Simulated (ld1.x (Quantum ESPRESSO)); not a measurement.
# Pseudopotential generation for lawrencium: TM, LDA (PZ)

Aim: build the potential from the settings below, then test how well it stands in for the atom: other configurations, scattering, ghost states and the plane-wave cutoff that it needs.

The numbers are computed with ld1.x (Quantum ESPRESSO) 7.5 (LDA (PZ), fully relativistic, spin-unpolarised reference atom).

## 1. The atom and the settings

The settings as typed:

```
element                        : lawrencium (Lr, Z = 103)
type                           : norm-conserving Troullier–Martins (Kleinman–Bylander form)
frozen core                    : [Xe] 4f14 5d10 5f14
valence charge                 : 11
reference configuration        : 6s2 6p6 6d1 7s0.5 7p0 (charge +1.5)
partial waves                  : 6p (bound): rc 2.10 bohr; 6d (bound): rc 2.05 bohr; 6s (bound): rc 1.85 bohr
occupied shells without a wave : 7s
local potential                : the s channel
core correction                : a·sin(br)/r model core inside 1.45 bohr
```

The nodes and maxima of the atom's own shells, from an earlier all-electron run, set the scale for the radii.

All-electron outer shells of the reference configuration (LDA (PZ), scalar-relativistic, ld1.x):

```
shell  level (eV)  outermost node (bohr)  outermost maximum (bohr)
   6s      -82.18                   0.62                      1.07
   6p      -40.86                   0.72                      1.32
   5f      -22.69                   0.35                      0.76
   7s      -14.52                   1.39                      2.73
   6d      -11.16                   0.86                      1.99
   7p       -8.45                   1.82                      3.77
   6f       -2.48                   1.45                      6.79
```

## 2. Generating the potential

Input file Lr.in:

```
 &input
   title='Lr', zed=103., rel=2, dft='PZ', iswitch=3,
   config='[Rn] 5f14 6d1 7s0.5 7p0', rel_dist='average',
   nld=5, rlderiv=2.30, eminld=-8.0, emaxld=5.0, deld=0.04
 /
 &inputp
   pseudotype=2, tm=.true., lloc=0,
   nlcc=.true., rcore=1.45,
   file_pseudopw='Lr.UPF', file_wfcaegen='ae.wfc', file_wfcncgen='nc.wfc', file_beta='beta', file_chi='chi'
 /
3
6P  2  1   6.00   0.00  2.10  2.10  0.0
6D  3  2   1.00   0.00  2.05  2.05  0.0
6S  1  0   2.00   0.00  1.85  1.85  0.0
 &test
   configts(1)='6s2 6p6 6d1 7s0.5 7p0'
 /
```

Started as:

```bash
$ ld1.x < Lr.in > Lr.out
```

What the program wrote to Lr.out (without the banner and most projector matrices):

```text
     Program LD1 v.7.5
     --------------------------- All-electron run ----------------------------

     Lr
     dirac relativistic calculation

     atomic number is103.00
     dft =PZ   lsd =0 sic =0 latt =0  beta=0.20 tr2=1.0E-14
     Exchange-correlation= PZ
                           (   1   1   0   0   0   0   0)
     mesh =1301 r(mesh) = 101.01520 a.u. xmin = -7.00 dx = 0.01250
     1 Ry =  13.60569312 eV, c = 137.03599908

     n l j   nl                  e(Ry)          e(Ha)          e(eV)
     Spin orbit split results
     1 0 0.5 1S 1( 2.00)    -11300.2532     -5650.1266   -153747.7774
     2 0 0.5 2S 1( 2.00)     -2208.1710     -1104.0855    -30043.6965
     2 1 0.5 2P 1( 2.00)     -2135.4025     -1067.7013    -29053.6314
     2 1 1.5 2P 1( 4.00)     -1632.7405      -816.3703    -22214.5664
     3 0 0.5 3S 1( 2.00)      -577.0213      -288.5107     -7850.7751
     3 1 0.5 3P 1( 2.00)      -544.2504      -272.1252     -7404.9045
     3 1 1.5 3P 1( 4.00)      -425.0296      -212.5148     -5782.8217
     4 0 0.5 4S 1( 2.00)      -156.7309       -78.3654     -2132.4321
     4 1 0.5 4P 1( 2.00)      -141.5664       -70.7832     -1926.1093
     4 1 1.5 4P 1( 4.00)      -108.7544       -54.3772     -1479.6791
     3 2 1.5 3D 1( 4.00)      -376.1095      -188.0548     -5117.2309
     3 2 2.5 3D 1( 6.00)      -353.8143      -176.9071     -4813.8885
     5 0 0.5 5S 1( 2.00)       -37.3136       -18.6568      -507.6777
     5 1 0.5 5P 1( 2.00)       -30.9608       -15.4804      -421.2431
     5 1 1.5 5P 1( 4.00)       -22.1876       -11.0938      -301.8780
     4 2 1.5 4D 1( 4.00)       -85.6190       -42.8095     -1164.9064
     4 2 2.5 4D 1( 6.00)       -79.9190       -39.9595     -1087.3536
     6 0 0.5 6S 1( 2.00)        -5.9977        -2.9988       -81.6022
     5 2 1.5 5D 1( 4.00)       -13.1063        -6.5532      -178.3207
     5 2 2.5 5D 1( 6.00)       -11.8271        -5.9136      -160.9166
     4 3 2.5 4F 1( 6.00)       -49.4036       -24.7018      -672.1703
     4 3 3.5 4F 1( 8.00)       -47.7921       -23.8960      -650.2444
     6 1 0.5 6P 1( 2.00)        -4.0715        -2.0357       -55.3951
     6 1 1.5 6P 1( 4.00)        -2.7090        -1.3545       -36.8578
     5 3 2.5 5F 1( 6.00)        -1.7542        -0.8771       -23.8668
     5 3 3.5 5F 1( 8.00)        -1.5587        -0.7794       -21.2075
     6 2 1.5 6D 1( 0.40)        -0.8639        -0.4319       -11.7534
     6 2 2.5 6D 1( 0.60)        -0.7958        -0.3979       -10.8275
     7 0 0.5 7S 1( 0.50)        -1.0671        -0.5336       -14.5189
     7 1 0.5 7P 1( 0.00)        -0.7279        -0.3639        -9.9031
     7 1 1.5 7P 1( 0.00)        -0.5913        -0.2956        -8.0447
     Averaged results
     1 0     1S 1( 2.00)    -11300.2532     -5650.1266   -153747.7774
     2 0     2S 1( 2.00)     -2208.1710     -1104.0855    -30043.6965
     2 1     2P 1( 6.00)     -1800.2945      -900.1473    -24494.2547
     3 0     3S 1( 2.00)      -577.0213      -288.5107     -7850.7751
     3 1     3P 1( 6.00)      -464.7699      -232.3849     -6323.5160
     4 0     4S 1( 2.00)      -156.7309       -78.3654     -2132.4321
     4 1     4P 1( 6.00)      -119.6917       -59.8459     -1628.4891
     3 2     3D 1(10.00)      -362.7324      -181.3662     -4935.2254
     5 0     5S 1( 2.00)       -37.3136       -18.6568      -507.6777
     5 1     5P 1( 6.00)       -25.1120       -12.5560      -341.6664
     4 2     4D 1(10.00)       -82.1990       -41.0995     -1118.3747
     6 0     6S 1( 2.00)        -5.9977        -2.9988       -81.6022
     5 2     5D 1(10.00)       -12.3388        -6.1694      -167.8782
     4 3     4F 1(14.00)       -48.4827       -24.2414      -659.6412
     6 1     6P 1( 6.00)        -3.1632        -1.5816       -43.0369
     5 3     5F 1(14.00)        -1.6425        -0.8212       -22.3472
     6 2     6D 1( 1.00)        -0.8230        -0.4115       -11.1979
     7 0     7S 1( 0.50)        -1.0671        -0.5336       -14.5189
     7 1     7P 1( 0.00)        -0.6368        -0.3184        -8.6642

     final scf error:  8.5E-15 reached in  26 iterations

     Etot =  -75533.158331 Ry,  -37766.579165 Ha,-1027680.972857 eV

     Ekin =  100410.813707 Ry,   50205.406854 Ha, 1366158.717531 eV
     Encl = -202377.747472 Ry, -101188.873736 Ha,-2753489.527024 eV
     Eh   =   27587.063783 Ry,   13793.531891 Ha,  375341.123992 eV
     Exc  =   -1153.288349 Ry,    -576.644174 Ha,  -15691.287356 eV

     normalization and overlap integrals

     s(1S/1S) =  1.000000  <r> =   0.0114  <r2> =    0.0002  r(max) =   0.0064
     s(2S/2S) =  1.000000  <r> =   0.0469  <r2> =    0.0027  r(max) =   0.0404
     s(2P/2P) =  1.000000  <r> =   0.0373  <r2> =    0.0018  r(max) =   0.0284
     s(2P/2P) =  1.000000  <r> =   0.0492  <r2> =    0.0030  r(max) =   0.0384
     s(3S/3S) =  1.000000  <r> =   0.1231  <r2> =    0.0175  r(max) =   0.1154
     s(3P/3P) =  1.000000  <r> =   0.1149  <r2> =    0.0156  r(max) =   0.1057
     s(3P/3P) =  1.000000  <r> =   0.1361  <r2> =    0.0216  r(max) =   0.1259
     s(4S/4S) =  1.000000  <r> =   0.2652  <r2> =    0.0796  r(max) =   0.2535
     s(4P/4P) =  1.000000  <r> =   0.2620  <r2> =    0.0784  r(max) =   0.2504
     s(4P/4P) =  1.000000  <r> =   0.3021  <r2> =    0.1037  r(max) =   0.2873
     s(3D/3D) =  1.000000  <r> =   0.1165  <r2> =    0.0160  r(max) =   0.0968
     s(3D/3D) =  1.000000  <r> =   0.1226  <r2> =    0.0175  r(max) =   0.1018
     s(5S/5S) =  1.000000  <r> =   0.5347  <r2> =    0.3200  r(max) =   0.5170
     s(5P/5P) =  1.000000  <r> =   0.5493  <r2> =    0.3393  r(max) =   0.5235
     s(5P/5P) =  1.000000  <r> =   0.6329  <r2> =    0.4501  r(max) =   0.6007
     s(4D/4D) =  1.000000  <r> =   0.2949  <r2> =    0.1001  r(max) =   0.2733
     s(4D/4D) =  1.000000  <r> =   0.3061  <r2> =    0.1077  r(max) =   0.2837
     s(6S/6S) =  1.000000  <r> =   1.1736  <r2> =    1.5407  r(max) =   1.0674
     s(5D/5D) =  1.000000  <r> =   0.6866  <r2> =    0.5358  r(max) =   0.6315
     s(5D/5D) =  1.000000  <r> =   0.7147  <r2> =    0.5806  r(max) =   0.6556
     s(4F/4F) =  1.000000  <r> =   0.2874  <r2> =    0.0958  r(max) =   0.2352
     s(4F/4F) =  1.000000  <r> =   0.2927  <r2> =    0.0992  r(max) =   0.2412
     s(6P/6P) =  1.000000  <r> =   1.3017  <r2> =    1.9089  r(max) =   1.1506
     s(6P/6P) =  1.000000  <r> =   1.5878  <r2> =    2.8476  r(max) =   1.3879
     s(5F/5F) =  1.000000  <r> =   0.9771  <r2> =    1.1627  r(max) =   0.7522
     s(5F/5F) =  1.000000  <r> =   1.0127  <r2> =    1.2570  r(max) =   0.7713
     s(6D/6D) =  1.000000  <r> =   2.4818  <r2> =    7.2161  r(max) =   1.9209
     s(6D/6D) =  1.000000  <r> =   2.6487  <r2> =    8.2089  r(max) =   2.0705
     s(7S/7S) =  1.000000  <r> =   3.0938  <r2> =   10.7047  r(max) =   2.7258
     s(7P/7P) =  1.000000  <r> =   3.7441  <r2> =   15.7217  r(max) =   3.2880
     s(7P/7P) =  1.000000  <r> =   4.3997  <r2> =   21.6503  r(max) =   3.9168

     ------------------------ End of All-electron run ------------------------

     --------------------- Generating NC pseudopotential ---------------------

      Generating local pot.: lloc=0, matching radius rcloc =   1.8500

      Computing core charge for nlcc:

       r > 1.46 : true rho core
       r < 1.46 : rho core = a sin(br)/r    a=   7.49  b=   1.81

      Integrated core pseudo-charge :   8.87

     Fully relativistic calculation: |psi|^2

     Wfc 6P LC norm =  0.99962525 SC norm =  0.00037453 missing  0.00000022

     Wfc 6P LC norm =  0.99975209 SC norm =  0.00024563 missing  0.00000228

     Wfc 6D LC norm =  0.99990651 SC norm =  0.00009321 missing  0.00000028

     Wfc 6D LC norm =  0.99991969 SC norm =  0.00007050 missing  0.00000981

      Wfc   6P  rcut= 2.097  Using Troullier-Martins method

      Wfc   6P  rcut= 2.097  Using Troullier-Martins method

      Wfc   6D  rcut= 2.045  Using Troullier-Martins method

      Wfc   6D  rcut= 2.045  Using Troullier-Martins method

     ------------------- End of pseudopotential generation -------------------

     [... the all-electron block is printed once more ...]


     Computing logarithmic derivative in   2.30260

       Warning: n=3, l=1 expected 1 nodes, found 2
       Setting wfc to zero for this iteration
       (This warning will only be printed once per wavefunction)

     Computing logarithmic derivative in   2.30260
     Computing the partial wave expansion
       no projector for channel:   0
     R is outside the sphere for l=    1 j= 0.50
     R is outside the sphere for l=    1 j= 1.50
     R is outside the sphere for l=    2 j= 1.50
     R is outside the sphere for l=    2 j= 2.50

     ---------------------- Testing the pseudopotential ----------------------

     Lr
     dirac relativistic calculation

     atomic number is103.00   valence charge is 11.00
     dft =PZ   lsd =0 sic =0 latt =0  beta=0.20 tr2=1.0E-14
     mesh =1301 r(mesh) = 101.01520 xmin = -7.00 dx = 0.01250

     n l  j  nl             e AE (Ry)       e PS (Ry)    De AE-PS (Ry)
     1 0 0.5 6S   1( 2.00)       -5.99765       -5.99765       -0.00000
     2 1 0.5 6P   1( 2.00)       -4.07147       -4.07146       -0.00000
     2 1 1.5 6P   1( 4.00)       -2.70900       -2.70900        0.00001
     3 2 1.5 6D   1( 0.40)       -0.86386       -0.86384       -0.00001
     3 2 2.5 6D   1( 0.60)       -0.79581       -0.79581        0.00000
     2 0 0.5 7S   1( 0.50)       -1.06712       -1.23503        0.16791  !
     3 1 0.5 7P   1( 0.00)       -0.72786       -0.72786        0.00000
     3 1 1.5 7P   1( 0.00)       -0.59128       -0.60076        0.00948  !

     eps = 9.5E-15  iter = 17

     Etot =  -75533.158331 Ry,  -37766.579165 Ha,-1027680.972857 eV
     Etotps =   -93.321506 Ry,     -46.660753 Ha,   -1269.703770 eV

     Ekin =      21.773077 Ry,      10.886538 Ha,     296.237804 eV
     Encl =    -148.078350 Ry,     -74.039175 Ha,   -2014.708592 eV
     Ehrt =      52.153025 Ry,      26.076512 Ha,     709.578048 eV
     Ecxc =     -23.488024 Ry,     -11.744012 Ha,    -319.570844 eV
     (Ecc =     -10.110164 Ry,      -5.055082 Ha,    -137.555783 eV)
     Epseu=       4.318767 Ry,       2.159383 Ha,      58.759813 eV

     ---------------------- End of pseudopotential test ----------------------
```

It took 2.9 s on 1 thread, shared host. (Generation and the later configuration tests together.)

(Part 1 of 2 ends here.)
